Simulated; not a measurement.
# Be²⁺ in 1s1.75 2s0.25: an all-electron calculation

Aim: the levels, the sizes of the orbitals and the parts of the energy of the beryllium ion Be2+.

Program: a radial shooting solver on a logarithmic mesh, Libxc functionals. Level of theory: non-relativistic Kohn-Sham, PW91, spin-unpolarised, spherical densities, point nucleus. These are calculated values, not measurements, unless marked.

## (1) What is computed

| Item | Value |
| --- | --- |
| element | beryllium (Z = 4) |
| charge | +2 |
| electrons | 2 |
| configuration | 1s1.75 2s0.25 |

In the logs a row gives level, spin channel, occupation and eigenvalue; Etot, Ekin, Encl (electron-nucleus), Eh (Hartree) and Exc are energies, all in hartree; err is the last residual, it the number of iterations.

## (2) The run

Input:

```text
Z 4
configuration 1s1.75 2s0.25
relativity non-relativistic
functional pw91,pw91
spin unpolarised
nucleus point
```

The run is started by

```bash
$ python run_ks.py task.json out
```

The same process makes all the runs of this session.

The program printed:

```text
1s      1   1.7500          -5.19679607
2s      1   0.2500          -0.88237417
Etot -12.588671768037857
Ekin 12.549535579531918
Encl -26.943621979227515
Eh 3.8300195264064305
Exc -2.0246048947486894
err 9.715870023950938e-10
it 13
```

Residual by iteration: 1.5e+00, 1.0e+00, 1.8e-02, 5.7e-03, 3.2e-04, 1.7e-05, 7.5e-06, 5.2e-07, 2.6e-07, 1.3e-07, 1.0e-08, 9.7e-10, 9.7e-10.

## (3) Radial structure

From the orbitals of this run (lengths in bohr):

```
level  occupation  energy (eV)     <r>  outermost maximum (interpolated)  90 % within  nodes
   1s        1.75      -141.41  0.4089                             0.262        0.735      0
   2s        0.25      -24.011   1.985                              1.66         3.07      1
```

Radial density 4πr²ρ:

```
r (bohr)  4πr²ρ (e/bohr)
  0.0139         0.06865
  0.0188          0.1212
  0.0252          0.2080
  0.0342          0.3554
  0.0460          0.5845
  0.0623          0.9419
  0.0838           1.435
   0.113           2.062
   0.153           2.763
   0.205           3.315
   0.278           3.474
   0.374           3.039
   0.507           2.080
   0.682           1.066
   0.917          0.4077
    1.24          0.1775
    1.67          0.1460
    2.26          0.1031
    3.04         0.04155
    4.12        0.007384
    5.54       0.0004421
```

Electron localisation function: r (bohr), ELF and a bar.

```
   0.0126  1.00 ##############################
   0.0169  1.00 ##############################
   0.0229  1.00 ##############################
   0.0308  1.00 ##############################
   0.0418  1.00 ##############################
   0.0562  1.00 ##############################
   0.0761  1.00 ##############################
    0.102  1.00 ##############################
    0.138  1.00 ##############################
    0.187  1.00 ##############################
    0.251  1.00 ##############################
    0.340  1.00 ##############################
    0.457  1.00 ##############################
    0.619  0.97 #############################
    0.833  0.28 ########
     1.12  0.01 
     1.52  0.04 #
     2.04  0.84 #########################
     2.76  1.00 ##############################
     3.72  1.00 ##############################
     5.04  1.00 ##############################
```

Radial Coulomb (F) and exchange (G) integrals, eV:

```
integral  shells   value
      F0  2s, 2s  12.386
      F0  2s, 1s  17.378
      G0  2s, 1s   1.498
      F0  1s, 1s  62.844
```

X-ray form factor f at sin θ/λ (1/Å): 0.05: 1.97, 0.15: 1.80, 0.25: 1.61, 0.4: 1.36, 0.6: 1.05, 1: 0.55, 1.5: 0.23.

## (4) What came out

| quantity | value |
| --- | --- |
| total energy | -12.58867 hartree |
| exchange-correlation share of it | 16.08 % |
| −T/E | 0.9969 |
| highest occupied level | 2s, -24.011 eV |
| most extended occupied level | 2s, <r> = 1.99 bohr |
| radius at density 0.001 e/bohr³ | 2.52 bohr |
| maxima of the radial density | 1 |

The radial density shows 1 maxima for 2 occupied principal shells; where shells overlap, one shows as a shoulder or not at all. −T/E = 0.9969, near the virial value of 1. This is not the tabulated ground configuration, so its levels and sizes aren't those of the ground state, and no measured value stands beside it.

The run behind this needed 0.05 s on one thread (processor not recorded).
